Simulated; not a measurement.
# Rb3Cu: a trial structure relaxed, part 3 of 4

Where does Rb3Cu go from the start given, A15 type (Pm-3n, No. 223)?

DFT PBE, scalar-relativistic, plane waves, PAW. Earlier steps stand in the parts before.

### 4 The relaxation (candidate A)

Contents of input.yaml:

```yaml
crystal:
  lattice:
    - [7.4972454208, 0.0, 0.0]
    - [0.0, 7.4972454208, 0.0]
    - [0.0, 0.0, 7.4972454208]
  atoms:
    - { symbol: Rb, position: [0.0, 0.5, 0.25] }
    - { symbol: Rb, position: [0.0, 0.5, 0.75] }
    - { symbol: Rb, position: [0.25, 0.0, 0.5] }
    - { symbol: Rb, position: [0.75, 0.0, 0.5] }
    - { symbol: Rb, position: [0.5, 0.75, 0.0] }
    - { symbol: Rb, position: [0.5, 0.25, 0.0] }
    - { symbol: Cu, position: [0.0, 0.0, 0.0] }
    - { symbol: Cu, position: [0.5, 0.5, 0.5] }
basis:
  ecutwfc: 420
kpoints:
  mp_grid: { grid: [6, 6, 6] }
hamiltonian:
  xc: pbe
scf:
  occupations: { method: gaussian, width: 0.1 }
output:
  forces: true
  stress: true
  eigenvalues: true
relax:
  adjacent_minimum: "off"
  f_tol: 0.01
  max_steps: 80
  cell: { stress_tol: 0.05 }
```

On the command line:

```sh
$ dft run input.yaml --threads 1 --pin off --max-ram 2560MiB --backend cpu --events-out ev --progress --plain --runs-dir out
```

Output:

```text
Warning: RAYON_NUM_THREADS=1 ignored (pool sized by the plan → 1); use --threads N
Engine: dft, x86_64-unknown-linux-gnu
Pseudopotentials: kind: paw
Pseudopotential: Rb, paw, valence charge 9, recommended cutoff 420 eV (normal), Rb.paw
Pseudopotential: Cu, paw, valence charge 19, recommended cutoff 420 eV (normal), Cu.paw
Functional definition: PBE
  parameter kappa = 0.804
  parameter beta = 0.06672455060314922
  exchange = pbe_x(kappa = kappa, mu = beta*pi^2/3)
  correlation = pbe_c(beta = beta)
Crystal: 8 atoms, lattice volume = 421.410 Å³
Basis set: ecut = 420 eV, 8217 PW (Γ), exchange–correlation on 108×108×108 points (8 copies of the dense FFT grid, shifted against one another)
Bands: 56, of which v1, the nominal top of the filled ones, is band 46 counted from 1 (45 counted from 0)
Symmetry: 48 space group operations
Space group: Pm-3n (ITA 223), of the structure as read, at distance tolerance 7.5e-5 Å
k-points: 20 of 216
Non-local potential: Rb, projectors of the file, l = 0: 3, l = 1: 2, l = 2: 2
Non-local potential: Cu, projectors of the file, l = 0: 3, l = 1: 2, l = 2: 3, l = 3: 1
PAW form: soft (Blöchl's): semilocal exchange-correlation on the pseudo side does not see the compensation charge
PAW one-centre angular grid: Rb, 110 points (default); XC on 64 Gauss nodes
PAW one-centre angular grid: Cu, 590 points (default); XC on 64 Gauss nodes
Initial density: superposition of atomic densities (neutral atoms: chi_scale 0, normalization atom), corrected by the library's trained network
Initial wavefunctions: pseudopotential atomic-orbital guess
Functional: x = pbe(κ = 0.804, μ = 0.2195149727645171), c = pbe(β = 0.06672455060314922)
SCF iter   1: F=—  HF=-32851.435052 eV  |F-HF|=—  |Δ(HF+E_count)|=         —  Δρ=1.96e-3  dr2=3.79e-2  ethr=1.77e-3  ⟨swp⟩=10.5  Hψ=5184  notcnv=0
preconditioner: auto → Kerker (q_TF=auto, 2.117 Å⁻¹)  [metal: Δε(μ)=0.065 eV  Ē_g=9.385 eV  σ=0.100 eV  W_gap=0.35  n_scr=80 (ndim 8)  ℏωp=14.5 eV  f_vac=0.000  D(μ)=3.56/eV (n_scr^D=18)]
SCF iter   2: F=—  HF=-32851.435648 eV  |F-HF|=—  |Δ(HF+E_count)|=   5.97e-4  Δρ=2.50e-3  dr2=1.64e-2  ethr=4.11e-5  ⟨swp⟩=2.0  Hψ=1562  notcnv=0
SCF iter   3: F=—  HF=-32851.432838 eV  |F-HF|=—  |Δ(HF+E_count)|=   2.81e-3  Δρ=7.21e-4  dr2=9.97e-3  ethr=1.78e-5  ⟨swp⟩=2.0  Hψ=1277  notcnv=0
SCF iter   4: F=—  HF=-32851.430900 eV  |F-HF|=—  |Δ(HF+E_count)|=   1.94e-3  Δρ=3.63e-4  dr2=1.58e-3  ethr=1.08e-5  ⟨swp⟩=2.0  Hψ=1353  notcnv=0
SCF iter   5: F=—  HF=-32851.430607 eV  |F-HF|=—  |Δ(HF+E_count)|=   2.93e-4  Δρ=1.03e-4  dr2=1.83e-4  ethr=1.71e-6  ⟨swp⟩=2.0  Hψ=1364  notcnv=0
SCF iter   6: F=—  HF=-32851.430584 eV  |F-HF|=—  |Δ(HF+E_count)|=   2.26e-5  Δρ=5.41e-5  dr2=1.49e-5  ethr=1.98e-7  ⟨swp⟩=2.0  Hψ=1383  notcnv=0
SCF iter   7: F=—  HF=-32851.430947 eV  |F-HF|=—  |Δ(HF+E_count)|=   3.63e-4  Δρ=9.32e-6  dr2=3.73e-7  ethr=1.62e-8  ⟨swp⟩=2.6  Hψ=1739  notcnv=0
SCF iter   8: F=-32851.430947 eV  HF=-32851.430947 eV  |F-HF|=4.05e-8  |Δ(HF+E_count)|=   1.53e-7  Δρ=3.49e-6  dr2=6.23e-8  ethr=1.09e-10  ⟨swp⟩=12.0  Hψ=5569  notcnv=0
SCF 1 converged in 8 iterations: F = -32851.430947 eV  dr2 = 6.23e-8
relax step   1: F+E_penalty+E_count = -32851.43094686 eV  Δ(F+E_penalty+E_count) = +0.000e0 eV  max|allowed force component| = 2.046e-17 eV/Å  Δτ_max = 0.0000 Å  P = +0.201 GPa  Ω = 421.410 Å³  (8 SCF iters, dr2 threshold 1.00e-7 eV, accepted)
Crystal: 8 atoms, lattice volume = 424.248 Å³
Basis set: ecut = 420 eV, 8289 PW (Γ), exchange–correlation on 108×108×108 points (8 copies of the dense FFT grid, shifted against one another)
Initial density: handed on by an earlier stage of this run
Initial wavefunctions: those handed on with the density
iter 1 solved again at ethr=3.20e-6 eV; its pass at ethr=3.10e-3 eV (dr2=2.94e-3 eV) is discarded
SCF iter   1: F=—  HF=-32851.434441 eV  |F-HF|=—  |Δ(HF+E_count)|=         —  Δρ=1.01e-3  dr2=4.32e-3  ethr=3.20e-6  ⟨swp⟩=2.5  Hψ=4684  notcnv=0
eigensolver tolerance schedule calibrated: the retry pair's looser diagonalisation under-reported the residual by θ = 0.32 (0.11/decade); ethr = c·dr2/N_el runs at the constant in force after the calibration composes with the one it found (an armed cap, an earlier calibration), c = 8.8e-2
preconditioner: auto → Kerker (q_TF=auto, 2.115 Å⁻¹)  [metal: Δε(μ)=0.075 eV  Ē_g=9.369 eV  σ=0.100 eV  W_gap=0.39  n_scr=80 (ndim 8)  ℏωp=14.4 eV  f_vac=0.000  D(μ)=3.59/eV (n_scr^D=18)]
SCF iter   2: F=—  HF=-32851.434506 eV  |F-HF|=—  |Δ(HF+E_count)|=   6.42e-5  Δρ=1.17e-3  dr2=2.89e-3  ethr=3.20e-6  ⟨swp⟩=2.0  Hψ=2034  notcnv=0
SCF iter   3: F=—  HF=-32851.433794 eV  |F-HF|=—  |Δ(HF+E_count)|=   7.11e-4  Δρ=1.78e-4  dr2=8.24e-5  ethr=2.76e-6  ⟨swp⟩=2.0  Hψ=1320  notcnv=0
SCF iter   4: F=—  HF=-32851.434084 eV  |F-HF|=—  |Δ(HF+E_count)|=   2.89e-4  Δρ=8.97e-5  dr2=1.54e-5  ethr=7.85e-8  ⟨swp⟩=2.0  Hψ=2044  notcnv=0
SCF iter   5: F=—  HF=-32851.434087 eV  |F-HF|=—  |Δ(HF+E_count)|=   3.23e-6  Δρ=1.98e-5  dr2=6.38e-7  ethr=1.47e-8  ⟨swp⟩=2.0  Hψ=2047  notcnv=0
SCF iter   6: F=—  HF=-32851.434087 eV  |F-HF|=—  |Δ(HF+E_count)|=   1.49e-7  Δρ=8.47e-6  dr2=2.77e-7  ethr=9.63e-11  ⟨swp⟩=7.0  Hψ=4281  notcnv=0
SCF iter   7: F=-32851.434087 eV  HF=-32851.434087 eV  |F-HF|=2.16e-9  |Δ(HF+E_count)|=   1.32e-9  Δρ=1.66e-6  dr2=1.30e-8  ethr=9.63e-11  ⟨swp⟩=3.0  Hψ=3898  notcnv=0
SCF 2 converged in 7 iterations: F = -32851.434087 eV  dr2 = 1.30e-8
relax step   2: F+E_penalty+E_count = -32851.43408718 eV  Δ(F+E_penalty+E_count) = -3.140e-3 eV  max|allowed force component| = 7.568e-17 eV/Å  Δτ_max = 0.0000 Å  P = +0.165 GPa  Ω = 424.248 Å³  energy of the carried Pulay correction = -1.002e-4 eV  (7 SCF iters, dr2 threshold 1.01e-7 eV, accepted)
Crystal: 8 atoms, lattice volume = 437.850 Å³
Basis set: ecut = 420 eV, 8601 PW (Γ), exchange–correlation on 108×108×108 points (8 copies of the dense FFT grid, shifted against one another)
iter 1 solved again at ethr=9.29e-5 eV; its pass at ethr=3.10e-3 eV (dr2=8.54e-2 eV) is discarded
SCF iter   1: F=—  HF=-32851.455949 eV  |F-HF|=—  |Δ(HF+E_count)|=         —  Δρ=4.50e-3  dr2=8.97e-2  ethr=9.29e-5  ⟨swp⟩=1.0  Hψ=4920  notcnv=0
preconditioner: auto → Kerker (q_TF=auto, 2.104 Å⁻¹)  [metal: Δε(μ)=0.076 eV  Ē_g=9.396 eV  σ=0.100 eV  W_gap=0.40  n_scr=80 (ndim 8)  ℏωp=14.2 eV  f_vac=0.000  D(μ)=3.65/eV (n_scr^D=18)]
SCF iter   2: F=—  HF=-32851.455475 eV  |F-HF|=—  |Δ(HF+E_count)|=   4.75e-4  Δρ=5.06e-3  dr2=5.50e-2  ethr=9.29e-5  ⟨swp⟩=2.0  Hψ=2103  notcnv=0
SCF iter   3: F=—  HF=-32851.441429 eV  |F-HF|=—  |Δ(HF+E_count)|=   1.40e-2  Δρ=6.62e-4  dr2=2.12e-3  ethr=5.98e-5  ⟨swp⟩=2.0  Hψ=1500  notcnv=0
SCF iter   4: F=—  HF=-32851.440419 eV  |F-HF|=—  |Δ(HF+E_count)|=   1.01e-3  Δρ=5.01e-4  dr2=4.87e-4  ethr=2.30e-6  ⟨swp⟩=2.0  Hψ=2004  notcnv=0
SCF iter   5: F=—  HF=-32851.440516 eV  |F-HF|=—  |Δ(HF+E_count)|=   9.69e-5  Δρ=3.14e-4  dr2=2.86e-4  ethr=5.30e-7  ⟨swp⟩=2.0  Hψ=2005  notcnv=0
SCF iter   6: F=—  HF=-32851.440507 eV  |F-HF|=—  |Δ(HF+E_count)|=   9.10e-6  Δρ=1.23e-4  dr2=4.92e-5  ethr=3.11e-7  ⟨swp⟩=2.0  Hψ=1282  notcnv=0
SCF iter   7: F=—  HF=-32851.440841 eV  |F-HF|=—  |Δ(HF+E_count)|=   3.34e-4  Δρ=6.48e-6  dr2=1.81e-7  ethr=5.35e-8  ⟨swp⟩=2.0  Hψ=1344  notcnv=0
SCF iter   8: F=-32851.440841 eV  HF=-32851.440841 eV  |F-HF|=9.90e-9  |Δ(HF+E_count)|=   9.59e-8  Δρ=1.35e-6  dr2=1.53e-8  ethr=7.42e-11  ⟨swp⟩=10.9  Hψ=5012  notcnv=0
SCF 3 converged in 8 iterations: F = -32851.440841 eV  dr2 = 1.53e-8
relax step   3: F+E_penalty+E_count = -32851.44084070 eV  Δ(F+E_penalty+E_count) = -6.754e-3 eV  max|allowed force component| = 8.934e-17 eV/Å  Δτ_max = 0.0000 Å  P = +0.009 GPa  Ω = 437.850 Å³  energy of the carried Pulay correction = -5.712e-4 eV  (8 SCF iters, dr2 threshold 6.82e-8 eV, accepted)
Initial wavefunctions: pseudopotential atomic-orbital guess (no wavefunctions were taken with the density)
iter 1 solved again at ethr=8.45e-8 eV; its pass at ethr=3.10e-3 eV (dr2=7.78e-5 eV) is discarded
SCF iter   1: F=—  HF=-32851.434517 eV  |F-HF|=—  |Δ(HF+E_count)|=         —  Δρ=2.14e-4  dr2=6.12e-6  ethr=8.45e-8  ⟨swp⟩=4.2  Hψ=8632  notcnv=0
preconditioner: auto → Kerker (q_TF=auto, 2.104 Å⁻¹)  [metal: Δε(μ)=0.076 eV  Ē_g=9.335 eV  σ=0.100 eV  W_gap=0.40  n_scr=80 (ndim 8)  ℏωp=14.2 eV  f_vac=0.000  D(μ)=3.67/eV (n_scr^D=18)]
SCF iter   2: F=—  HF=-32851.439734 eV  |F-HF|=—  |Δ(HF+E_count)|=   5.22e-3  Δρ=1.08e-4  dr2=1.23e-6  ethr=6.65e-9  ⟨swp⟩=2.0  Hψ=1764  notcnv=0
SCF iter   3: F=—  HF=-32851.441329 eV  |F-HF|=—  |Δ(HF+E_count)|=   1.59e-3  Δρ=1.06e-5  dr2=4.21e-8  ethr=1.33e-9  ⟨swp⟩=2.0  Hψ=1766  notcnv=0
SCF iter   4: F=—  HF=-32851.441343 eV  |F-HF|=—  |Δ(HF+E_count)|=   1.47e-5  Δρ=2.11e-6  dr2=2.95e-8  ethr=4.58e-11  ⟨swp⟩=2.3  Hψ=1718  notcnv=0
SCF iter   5: F=—  HF=-32851.441343 eV  |F-HF|=—  |Δ(HF+E_count)|=   5.76e-9  Δρ=7.20e-7  dr2=8.25e-9  ethr=3.20e-11  ⟨swp⟩=2.0  Hψ=1320  notcnv=0
SCF iter   6: F=—  HF=-32851.441343 eV  |F-HF|=—  |Δ(HF+E_count)|=   1.77e-9  Δρ=4.49e-7  dr2=1.15e-9  ethr=8.97e-12  ⟨swp⟩=2.0  Hψ=1401  notcnv=0
SCF iter   7: F=—  HF=-32851.441343 eV  |F-HF|=—  |Δ(HF+E_count)|=  2.84e-10  Δρ=1.15e-7  dr2=6.96e-11  ethr=1.00e-12  ⟨swp⟩=6.1  Hψ=5013  notcnv=0
SCF iter   8: F=—  HF=-32851.441343 eV  |F-HF|=—  |Δ(HF+E_count)|=  5.97e-10  Δρ=1.33e-7  dr2=1.25e-10  ethr=1.00e-12  ⟨swp⟩=4.2  Hψ=3302  notcnv=0
SCF iter   9: F=-32851.441343 eV  HF=-32851.441343 eV  |F-HF|=1.46e-11  |Δ(HF+E_count)|=  6.55e-11  Δρ=5.70e-8  dr2=1.58e-11  ethr=1.00e-12  ⟨swp⟩=3.6  Hψ=3713  notcnv=0
SCF 4 converged in 9 iterations: F = -32851.441343 eV  dr2 = 1.58e-11
relax step   4: F+E_penalty+E_count = -32851.44134323 eV  Δ(F+E_penalty+E_count) = -5.025e-4 eV  max|allowed force component| = 1.018e-16 eV/Å  Δτ_max = 0.0000 Å  P = +0.008 GPa  Ω = 437.850 Å³  stress off target by 7.59e-3 GPa  SCF on the basis re-selected at this cell (its energy is not comparable with the rows above)  (9 SCF iters)
basis re-selected at this cell: Δ(F+E_penalty+E_count) = -5.025e-4 eV, ΔP = -0.001 GPa vs the last step (what re-selecting the basis moved, of the pressure what is left beyond the Pulay correction that the steps carried, after the strain that the cell walked since its last selection, with what the two solves' SCF thresholds leave and, on support functions, any second-order correction that the steps lacked; it is no measure of the basis error at this ecutwfc). This SCF's stress stands 7.59e-3 GPa from its target on what of the cell is left free (relax.cell.stress_tol is 5.00e-2 GPa) and its largest allowed force component is 1.02e-16 eV/Å (relax.f_tol is 1.00e-2 eV/Å): within both
SCF converged after 9 iterations
Free energy (F): -32851.441343 eV
Harris-Foulkes:  -32851.441343 eV  (|F-HF|=1.46e-11)
Internal energy: -32851.422969 eV  (E = F + TS)
E sigma→0 (E₀):  -32851.432156 eV
Entropy (-TS):   -0.018374 eV (-2.297 meV/atom)
Fermi energy:    3.799107 eV
--- Per-component energies (eV) ---
  E_band       = -1776.911492
  E_kinetic    = 1747.600390
  E_local      = -17308.089896  (includes V_loc(G=0)·N_el)
  E_nonlocal   = 1841.055515
  E_hartree    = 7070.126806
  E_xc         = -950.998341
  E_vxc        = -1036.786211  (∫ρ·V_xc dr)
  E_paw        = -19052.913103  (= ΣΔE_a)
  E_vpaw       = -1160.944879  (= ΣTr[D̂ρ^β])
  E_aug_tail   = 0.000568  (compensation charges beyond the density's cutoff)
  E_ewald      = -6198.204908
  E_smearing   = -0.018374  (= −TS)
  E_closure    = -0.000000  (closes the sum)
  Σ components = -32851.441343   (vs F -32851.441343, Δ=0.00e0)
--- Forces (eV/Å), atoms counted from 1 ---
  atom   1  Rb     0.00000000     0.00000000    -0.00000000
  atom   2  Rb    -0.00000000    -0.00000000     0.00000000
  atom   3  Rb    -0.00000000    -0.00000000     0.00000000
  atom   4  Rb     0.00000000     0.00000000    -0.00000000
  atom   5  Rb    -0.00000000    -0.00000000     0.00000000
  atom   6  Rb     0.00000000     0.00000000    -0.00000000
  atom   7  Cu    -0.00000000    -0.00000000    -0.00000000
  atom   8  Cu    -0.00000000     0.00000000     0.00000000
  max |Σ_I F_I| component: 6.94e-18 eV/Å
--- Stress (GPa, compression-positive) ---
        0.007591      -0.000000       0.000000
       -0.000000       0.007591       0.000000
        0.000000       0.000000       0.007591
  P = ⅓ Tr σ = 0.0076 GPa (0.076 kbar)
--- Band table (eV; the first three rows and the last of 20) ---
  k-point 0: bands = ["-107.5638", "-107.5638", "-64.9662", "-64.9662", "-64.9662", "-64.9662", "-64.9662", "-64.9662", "-25.0953", "-25.0831", "-25.0831", "-25.0388", "-25.0388", "-25.0388", "-9.5760", "-9.5760", "-9.5163", "-9.2395", "-9.2395", "-9.2395", "-9.1055", "-9.1055", "-9.1055", "-9.0980", "-9.0980", "-9.0980", "-9.0653", "-9.0653", "-9.0653", "-8.9370", "-8.9370", "-8.9370", "0.8477", "1.9964", "2.1682", "2.1682", "2.1947", "2.1947", "2.1947", "2.2002", "2.2002", "2.2126", "2.2126", "2.2126", "4.2374", "4.2374", "4.2374", "4.4225", "4.4225", "4.7504", "5.0512", "5.0512", "5.0512", "5.2894", "5.2894", "5.2894"]
  k-point 1: bands = ["-107.5638", "-107.5638", "-64.9662", "-64.9662", "-64.9662", "-64.9662", "-64.9662", "-64.9662", "-25.0938", "-25.0837", "-25.0808", "-25.0420", "-25.0388", "-25.0388", "-9.5743", "-9.5585", "-9.4992", "-9.2382", "-9.2382", "-9.2289", "-9.1173", "-9.1173", "-9.1070", "-9.1029", "-9.0842", "-9.0842", "-9.0685", "-9.0685", "-9.0680", "-8.9815", "-8.9372", "-8.9372", "0.9310", "1.9560", "2.1690", "2.1724", "2.1939", "2.1939", "2.1958", "2.1991", "2.1997", "2.2100", "2.2100", "2.2112", "3.7764", "4.2126", "4.2760", "4.2760", "4.5782", "4.9408", "5.0259", "5.0259", "5.2929", "5.2929", "5.3570", "5.6211"]
  k-point 2: bands = ["-107.5638", "-107.5638", "-64.9662", "-64.9662", "-64.9662", "-64.9662", "-64.9662", "-64.9662", "-25.0908", "-25.0854", "-25.0736", "-25.0507", "-25.0388", "-25.0388", "-9.5692", "-9.5540", "-9.4061", "-9.2360", "-9.2360", "-9.2011", "-9.1332", "-9.1253", "-9.1253", "-9.0992", "-9.0955", "-9.0777", "-9.0777", "-9.0754", "-9.0691", "-9.0691", "-8.9375", "-8.9375", "1.1635", "1.7904", "2.1758", "2.1813", "2.1916", "2.1916", "2.1963", "2.1984", "2.1987", "2.2055", "2.2055", "2.2076", "3.4578", "3.7454", "4.3628", "4.3628", "4.8543", "4.9524", "4.9524", "5.2842", "5.3334", "5.3334", "5.6739", "6.1923"]
  k-point 19: bands = ["-107.5638", "-107.5638", "-64.9662", "-64.9662", "-64.9662", "-64.9662", "-64.9662", "-64.9662", "-25.0631", "-25.0631", "-25.0631", "-25.0631", "-25.0631", "-25.0631", "-9.2721", "-9.2721", "-9.2721", "-9.2721", "-9.2721", "-9.2721", "-9.2098", "-9.2098", "-9.1157", "-9.1157", "-9.1157", "-9.1157", "-9.1157", "-9.1157", "-9.0851", "-9.0851", "-9.0851", "-9.0851", "1.9282", "1.9282", "2.1825", "2.1825", "2.1825", "2.1825", "2.1825", "2.1825", "2.1967", "2.1967", "2.1967", "2.1967", "3.7172", "3.7172", "3.7172", "3.7172", "3.7172", "3.7172", "6.0539", "6.0539", "6.0539", "6.0539", "6.0539", "6.0539"]
--- Relaxed structure (3 steps of the walk, 3 accepted, 1 SCFs on fresh bases) ---
  F+E_penalty+E_count = -32851.44134323 eV   max|allowed force component| = 1.018e-16 eV/Å   (the final SCF, on the basis selected at the relaxed cell)
  cell:  # Å, volume = 437.8503 Å³
    - [7.593498084182268, -1.7654357823549661e-34, -1.6049416203226964e-34]
    - [2.0864241064195054e-34, 7.593498084182268, 0.0]
    - [-6.098778157226247e-34, 0.0, 7.593498084182268]
  atoms:
    - { symbol: Rb, position: [-4.549005336978566e-34, 0.5000000000000001, 0.25000000000000006] }
    - { symbol: Rb, position: [-3.307394468532651e-34, 0.5000000000000001, 0.7500000000000001] }
    - { symbol: Rb, position: [0.25000000000000006, 1.5680688985114344e-34, 0.5000000000000001] }
    - { symbol: Rb, position: [0.7500000000000001, -1.2132464822271064e-33, 0.5000000000000001] }
    - { symbol: Rb, position: [0.5000000000000001, 0.7500000000000001, -4.0586493205072e-34] }
    - { symbol: Rb, position: [0.5000000000000001, 0.25000000000000006, -6.335158903115736e-35] }
    - { symbol: Cu, position: [8.006249393082273e-34, 1.0007811741352841e-34, 3.9402413874711387e-35] }
    - { symbol: Cu, position: [0.5000000000000001, 0.5000000000000001, 0.5000000000000001] }
```

Run time: 38 s. Hardware: 1 thread of AMD EPYC 9B45 (Zen 5), shared host; peak memory 0.84 GiB.

Step by step:

| step | energy from step 1 (eV/cell) | largest force component (eV/Å) | pressure (GPa) | volume (Å³) |
| --- | --- | --- | --- | --- |
| 1 | 0.0000 | 0.0000 | 0.20 | 421.41 |
| 2 | -0.0031 | 0.0000 | 0.17 | 424.25 |
| 3 | -0.0099 | 0.0000 | 0.01 | 437.85 |
| 4 | -0.0104 | 0.0000 | 0.01 | 437.85 |

Step 1 is the start. Step 4 repeats the geometry before it on a plane-wave basis chosen anew for that cell, so its energy need not be comparable with the rows above.

|  | before | after | change |
| --- | --- | --- | --- |
| a (Å) | 7.497 | 7.593 | +1.3 % |
| b (Å) | 7.497 | 7.593 | +1.3 % |
| c (Å) | 7.497 | 7.593 | +1.3 % |
| volume (Å³/atom) | 52.68 | 54.73 | +3.9 % |
| shortest distance (Å) | 3.749 | 3.797 | +1.3 % |
| space group (0.01 Å) | Pm-3n | Pm-3n | same |

Forces and stress were held to the start's 48 operations: a distortion of lower symmetry was not tested.

### 5 Reference for the rattle test (candidate A)

Contents of input.yaml:

```yaml
crystal:
  lattice:
    - [7.5934980842, 0.0, 0.0]
    - [0.0, 7.5934980842, 0.0]
    - [0.0, 0.0, 7.5934980842]
  atoms:
    - { symbol: Rb, position: [0.0, 0.5, 0.25] }
    - { symbol: Rb, position: [1.0, 0.5, 0.75] }
    - { symbol: Rb, position: [0.25, 0.0, 0.5] }
    - { symbol: Rb, position: [0.75, 1.0, 0.5] }
    - { symbol: Rb, position: [0.5, 0.75, 1.0] }
    - { symbol: Rb, position: [0.5, 0.25, 1.0] }
    - { symbol: Cu, position: [0.0, 0.0, 0.0] }
    - { symbol: Cu, position: [0.5, 0.5, 0.5] }
basis:
  ecutwfc: 420
kpoints:
  mp_grid: { grid: [4, 4, 4] }
hamiltonian:
  xc: pbe
scf:
  occupations: { method: gaussian, width: 0.1 }
output:
  forces: true
  stress: true
  eigenvalues: true
```

On the command line:

```sh
$ dft run input.yaml --threads 1 --pin off --max-ram 2560MiB --backend cpu --events-out ev --progress --plain --runs-dir out
```

Output, shortened:

```text
Warning: RAYON_NUM_THREADS=1 ignored (pool sized by the plan → 1); use --threads N
[...]
[... 4 set-up lines as earlier in the session ...]
[...]
Crystal: 8 atoms, lattice volume = 437.850 Å³
[...]
  atom   5  Rb     0.00000000     0.00000000     0.00000000
  atom   6  Rb    -0.00000000     0.00000000     0.00000000
  atom   7  Cu     0.00000000     0.00000000     0.00000000
  atom   8  Cu     0.00000000    -0.00000000     0.00000000
[...]
--- Stress (GPa, compression-positive) ---
        0.010803      -0.000000       0.000000
       -0.000000       0.010803       0.000000
        0.000000       0.000000       0.010803
  P = ⅓ Tr σ = 0.0108 GPa (0.108 kbar)
--- Band table (eV; the first three rows and the last of 10) ---
[...]
```

It took 4.1 s on 1 thread of AMD EPYC 9B45 (Zen 5), shared host; peak memory 0.69 GiB.

[end of part 3 of 4]
